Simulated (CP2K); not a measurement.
**GaSiH4SeF (SMILES F[SiH2][GaH][SeH]): a chain of runs**

We compute a geometry optimisation (singlet GaSiH4SeF, GFN1-xTB), then energy and gradient (doublet GaSiH4SeF−, GFN1-xTB), then energy and gradient (doublet GaSiH4SeF−, GFN1-xTB), then a geometry optimisation (doublet GaSiH4SeF−, GFN1-xTB), then a structure relaxation (doublet GaSiH4SeF−, GFN1-xTB) of FGaH4SeSi. 

The calculation is run with CP2K 2026.2.

1 further run of the same task is left out (set aside as unsound or not needed).

### Step 1. Starting point

The species is GaSiH4SeF (8 atoms), meant as a singlet with charge 0. As SMILES, `F[SiH2][GaH][SeH]`. Geometry: a GFN2-xTB relaxation, a rough one for these elements and not checked as a minimum. This is one conformer, not always the lowest. The run starts from this shape.

Bond lengths: F1–Si2 1.627 Å, Si2–Ga3 2.411 Å, Ga3–Se4 2.371 Å, Si2–H5 1.469 Å, Si2–H6 1.465 Å, Ga3–H7 1.635 Å, Se4–H8 1.440 Å. Angles: F1–Si2–Ga3 98.4°, Si2–Ga3–Se4 130.7°, F1–Si2–H5 103.0°, F1–Si2–H6 102.7°, Ga3–Si2–H5 117.5°, Ga3–Si2–H6 119.4°, Si2–Ga3–H7 122.1°, Se4–Ga3–H7 107.1°, Ga3–Se4–H8 90.5°, H5–Si2–H6 111.9°.

### Step 2. A structure relaxation at GFN1-xTB (run 1)

Contents of molecule.inp:

```
&GLOBAL
 PROJECT molecule
 RUN_TYPE GEO_OPT
 PRINT_LEVEL LOW
&END

&FORCE_EVAL
 METHOD QS
 &DFT
  &QS
   METHOD XTB
   EPS_DEFAULT 1.0E-10
   &XTB
    GFN_TYPE 1
    CHECK_ATOMIC_CHARGES F
   &END
  &END
  # no periodic images
  &POISSON
   PERIODIC NONE
   POISSON_SOLVER ANALYTIC
  &END
  # SCF settings
  &SCF
   SCF_GUESS ATOMIC
   EPS_SCF 1.0E-07
   MAX_SCF 100
   ADDED_MOS 2
   &DIAGONALIZATION
    ALGORITHM STANDARD
   &END
   &MIXING
    METHOD BROYDEN_MIXING
    ALPHA 0.4
    NBUFFER 8
   &END
   &SMEAR ON
    METHOD FERMI_DIRAC
    ELECTRONIC_TEMPERATURE [K] 300
   &END
  &END
  &PRINT
   &MOMENTS
    PERIODIC F
    REFERENCE COM
    MAX_MOMENT 1
   &END
   &MULLIKEN OFF
   &END
   &HIRSHFELD OFF
   &END
  &END
 &END
 &SUBSYS
  # box in angstrom
  &CELL
   ABC 16.2 17.5 14.6
   PERIODIC NONE
  &END
  &COORD
   UNIT bohr
   F     -2.2062175     3.6738733    -1.3976981
   Si    -1.3487731     2.4836670     1.3044213
   Ga     1.0806777    -1.0383667    -0.2592515
   Se    -0.2331922    -4.9893116    -1.9123272
   H     -3.7720445     1.9204342     2.5368250
   H     -0.0424055     4.6034673     2.5147530
   H      4.1619895    -0.9456756    -0.4648915
   H      2.3600034    -5.7080689    -2.3218120
  &END
  &TOPOLOGY
   &CENTER_COORDINATES
   &END
  &END
 &END
&END

&MOTION
 &GEO_OPT
  OPTIMIZER BFGS
  MAX_ITER 100
  MAX_FORCE 4.5E-04
  RMS_FORCE 3.0E-04
 &END
 &PRINT
  &TRAJECTORY
   &EACH
    GEO_OPT 1
   &END
  &END
  &FORCES ON
   &EACH
    GEO_OPT 1
   &END
  &END
  &RESTART OFF
  &END
  &RESTART_HISTORY OFF
  &END
 &END
&END
```

Command:

```bash
$ OMP_NUM_THREADS=1 cp2k.psmp -i molecule.inp > molecule.out 2>&1
```

The log of the run:

```text
CP2K| version string:                                       CP2K version 2026.2
[...]
 GLOBAL| Method name                                                        CP2K
[...]
 GLOBAL| Run type                                                        GEO_OPT
[...]
                             - Atoms:                                          8
[...]
                             - Spherical basis functions:                     39
[...]
 Number of electrons:                                                         24
[...]
     1 NoMix/Diag. 0.40E+00    0.0     0.48014085       -13.8835263463 -1.39E+01
[...]
  *** SCF run converged in    67 steps ***
[...]
 ENERGY| Total FORCE_EVAL ( QS ) energy [hartree]            -13.938884508948417
[...]
 OPT| Step number                                                              0
[...]
 OPT| Total energy [hartree]                                      -13.9388845089
[...]
 OPT| Step number                                                             16
[...]
 OPT| Total energy [hartree]                                      -13.9447826798
[...]
 OPT| Step number                                                             17
[...]
 OPT| Total energy [hartree]                                      -13.9447840744
[...]
 ***                    GEOMETRY OPTIMIZATION COMPLETED                      ***
[...]
    18 Broy./Diag. 0.40E+00    0.0     0.00000007       -13.9447843220 -2.50E-07
  *** SCF run converged in    18 steps ***
[...]
  Fermi energy:                                                -0.28022830856489
[...]
 TB_DIPOLE| Moment [Debye]          0.50054275      -1.52509351       0.76357105
 TB_DIPOLE| Derivative [a.u.]       0.00000000       0.00000000       0.00000000
 ENERGY| Total FORCE_EVAL ( QS ) energy [hartree]            -13.944784321993154
[...]
```

Wall time 3.9 s (1 thread of Intel Xeon Platinum 8259CL at 2.50GHz (Skylake/Cascade Lake), shared host); peak memory 0.19 GiB.

Step by step:

```tsv
step	energy from the first frame kept (eV)	largest force (eV/Å)
1	0.0000	0.4994
2	-0.0262	0.2703
3	-0.0363	0.1673
4	-0.0483	0.1458
5	-0.0558	0.1915
6	-0.0627	0.1752
7	-0.0666	0.0799
8	-0.0685	0.0549
9	-0.0699	0.0696
10	-0.0717	0.0947
11	-0.0737	0.0935
12	-0.0754	0.0538
13	-0.0765	0.0430
14	-0.0770	0.0453
15	-0.0773	0.0370
16	-0.0774	0.0213
17	-0.0774	0.0100
18	-0.0774	0.0100
```

After the run. Bond lengths: F1–Si2 1.606 Å, Si2–Ga3 2.420 Å, Ga3–Se4 2.319 Å, Si2–H5 1.476 Å, Si2–H6 1.469 Å, Ga3–H7 1.586 Å, Se4–H8 1.447 Å. Angles: F1–Si2–Ga3 109.3°, Si2–Ga3–Se4 116.7°, F1–Si2–H5 101.7°, F1–Si2–H6 101.8°, Ga3–Si2–H5 115.9°, Ga3–Si2–H6 122.9°, Si2–Ga3–H7 126.4°, Se4–Ga3–H7 116.9°, Ga3–Se4–H8 98.5°, H5–Si2–H6 102.4°.

### Step 3. The doublet anion: energy and gradient at GFN1-xTB (run 2)

Contents of gas.inp:

```
&FORCE_EVAL
 METHOD QUICKSTEP
 &DFT
  CHARGE -1
  MULTIPLICITY 2
  SPIN_POLARIZED T
  &QS
   METHOD XTB
   EPS_DEFAULT 1.0E-10
   &XTB
    GFN_TYPE 1
    CHECK_ATOMIC_CHARGES F
   &END XTB
  &END QS
  &POISSON
   PERIODIC NONE
   POISSON_SOLVER ANALYTIC
  &END POISSON
  &SCF
   SCF_GUESS ATOMIC
   EPS_SCF 1.0E-07
   MAX_SCF 40
   &OT ON
    MINIMIZER CG
    PRECONDITIONER FULL_ALL
   &END OT
   &OUTER_SCF
    EPS_SCF 1.0E-07
    MAX_SCF 10
   &END OUTER_SCF
  &END SCF
  &PRINT
   &MOMENTS
    PERIODIC F
    REFERENCE COM
    MAX_MOMENT 1
   &END MOMENTS
   &MO_CUBES
    NLUMO 3
    NHOMO -1
    WRITE_CUBE F
   &END MO_CUBES
   &HIRSHFELD OFF
   &END HIRSHFELD
  &END PRINT
 &END DFT
 &SUBSYS
  &CELL
   ABC [angstrom] 16.3 17.6 14.6
   PERIODIC NONE
  &END CELL
  &COORD
   UNIT bohr
   F     12.7159161    20.9193173    12.3203737
   Si    13.8536559    19.5060214    14.7537589
   Ga    16.6525595    16.1557581    13.3895392
   Se    14.7627068    12.4524334    12.0052732
   H     11.5348505    18.6929573    16.0734548
   H     14.7048471    21.6454711    16.3037917
   H     19.6470290    16.2529486    13.3310635
   H     17.0230044    11.0743148    11.3226985
  &END COORD
  &TOPOLOGY
   &CENTER_COORDINATES
   &END CENTER_COORDINATES
  &END TOPOLOGY
 &END SUBSYS
 &PRINT
  &FORCES ON
  &END FORCES
 &END PRINT
&END FORCE_EVAL
&GLOBAL
 PROJECT_NAME gas
 RUN_TYPE ENERGY_FORCE
 PRINT_LEVEL MEDIUM
&END GLOBAL
```

Command:

```bash
$ OMP_NUM_THREADS=1 cp2k.psmp -i gas.inp -o gas.out
```

The log of the run:

```text
CP2K| version string:                                       CP2K version 2026.2
 CP2K| Input file name                                                   gas.inp

[... 237 lines left out ...]
  Core Hamiltonian energy:                                    -14.25704021379961
[... 33 lines left out ...]
  Dispersion energy:                                           -0.00255685050507
[... 55 lines left out ...]
  Core Hamiltonian energy:                                     -1.57453499860695
[... 33 lines left out ...]
  Dispersion energy:                                           -0.00255685050507
[... 55 lines left out ...]
  Core Hamiltonian energy:                                     -0.86081883134048
[... 33 lines left out ...]
  Dispersion energy:                                           -0.00255685050507
[... 55 lines left out ...]
  Core Hamiltonian energy:                                     -0.92003965984180
[... 33 lines left out ...]
  Dispersion energy:                                           -0.00255685050507
[... 2 lines left out ...]
  Total energy:                                              -246.30735595285410

  outer SCF iter =   11 RMS gradient =   0.81E-01 energy =       -246.3073559529
  outer SCF loop FAILED to converge after   11 iterations or  869 steps

 *******************************************************************************
 *   ___                                                                       *
 *  /   \                                                                      *
 * [ABORT]                                                                     *
 *  \___/     SCF run NOT converged. To continue the calculation regardless,   *
 *    |             please set the keyword IGNORE_CONVERGENCE_FAILURE.         *
 *  O/|                                                                        *
 * /| |                                                                        *
 * / \                                                            qs_scf.F:702 *
 *******************************************************************************

 ===== Routine Calling Stack =====

            4 scf_env_do_scf
            3 qs_energies
            2 qs_forces
            1 CP2K
```

Run time: 16 s. Hardware: 1 thread of Intel Xeon Platinum 8259CL at 2.50GHz (Skylake/Cascade Lake), shared host; peak memory 0.19 GiB.

No converged result was reached.

### Step 4. The doublet anion: energy and gradient at GFN1-xTB (run 3)

Contents of molecule.inp:

```
&FORCE_EVAL
  METHOD QUICKSTEP
  &DFT
    CHARGE -1
    MULTIPLICITY 2
    UKS T
    &QS
      METHOD XTB
      EPS_DEFAULT 1.0E-10
      &XTB
        GFN_TYPE 1
        CHECK_ATOMIC_CHARGES F
      &END
    &END
    &POISSON
      PERIODIC NONE
      POISSON_SOLVER ANALYTIC
    &END
    &SCF
      SCF_GUESS ATOMIC
      EPS_SCF 1.0E-07
      MAX_SCF 40
      &OT ON
        MINIMIZER DIIS
        PRECONDITIONER FULL_ALL
      &END
      &OUTER_SCF
        EPS_SCF 1.0E-07
        MAX_SCF 10
      &END
    &END
    &PRINT
      &MOMENTS
        PERIODIC F
        REFERENCE COM
        MAX_MOMENT 1
      &END
      &MO_CUBES
        NLUMO 3
        NHOMO -1
        WRITE_CUBE F
      &END
      &HIRSHFELD OFF
      &END
    &END
  &END
  &SUBSYS
    &CELL
      ABC [angstrom] 16.3 17.6 14.6
      PERIODIC NONE
    &END
    &COORD
      UNIT bohr
      F     12.7159161    20.9193173    12.3203737
      Si    13.8536559    19.5060214    14.7537589
      Ga    16.6525595    16.1557581    13.3895392
      Se    14.7627068    12.4524334    12.0052732
      H     11.5348505    18.6929573    16.0734548
      H     14.7048471    21.6454711    16.3037917
      H     19.6470290    16.2529486    13.3310635
      H     17.0230044    11.0743148    11.3226985
    &END
    &TOPOLOGY
      &CENTER_COORDINATES
      &END
    &END
  &END
  &PRINT
    &FORCES ON
    &END
  &END
&END

&GLOBAL
  PROJECT_NAME molecule
  RUN_TYPE ENERGY_FORCE
  PRINT_LEVEL MEDIUM
&END
```

Command:

```bash
$ OMP_NUM_THREADS=1 cp2k.psmp molecule.inp > molecule.out
```

The log of the run:

```text
CP2K| version string:                                       CP2K version 2026.2
 CP2K| Input file name                                              molecule.inp

[... 239 lines left out ...]
  Core Hamiltonian energy:                                    -12.21285638917321
[... 35 lines left out ...]
  Dispersion energy:                                           -0.00255685050507
[... 59 lines left out ...]
  Core Hamiltonian energy:                                     -1.57341303026939
[... 35 lines left out ...]
  Dispersion energy:                                           -0.00255685050507
[... 59 lines left out ...]
  Core Hamiltonian energy:                                      1.26517277812945
[... 35 lines left out ...]
  Dispersion energy:                                           -0.00255685050507
[... 59 lines left out ...]
  Core Hamiltonian energy:                                      1.62667153443510
[... 35 lines left out ...]
  Dispersion energy:                                           -0.00255685050507
[... 2 lines left out ...]
  Total energy:                                              -448.80806153066987

  outer SCF iter =   11 RMS gradient =   0.69E-01 energy =       -448.8080615307
  outer SCF loop FAILED to converge after   11 iterations or  440 steps

 *******************************************************************************
 *   ___                                                                       *
 *  /   \                                                                      *
 * [ABORT]                                                                     *
 *  \___/     SCF run NOT converged. To continue the calculation regardless,   *
 *    |             please set the keyword IGNORE_CONVERGENCE_FAILURE.         *
 *  O/|                                                                        *
 * /| |                                                                        *
 * / \                                                            qs_scf.F:702 *
 *******************************************************************************

 ===== Routine Calling Stack =====

            4 scf_env_do_scf
            3 qs_energies
            2 qs_forces
            1 CP2K
```

Wall time 14 s (1 thread of Intel Xeon Platinum 8259CL at 2.50GHz (Skylake/Cascade Lake), shared host); peak memory 0.19 GiB.

No converged result was reached.

[end of part 1 of 2]
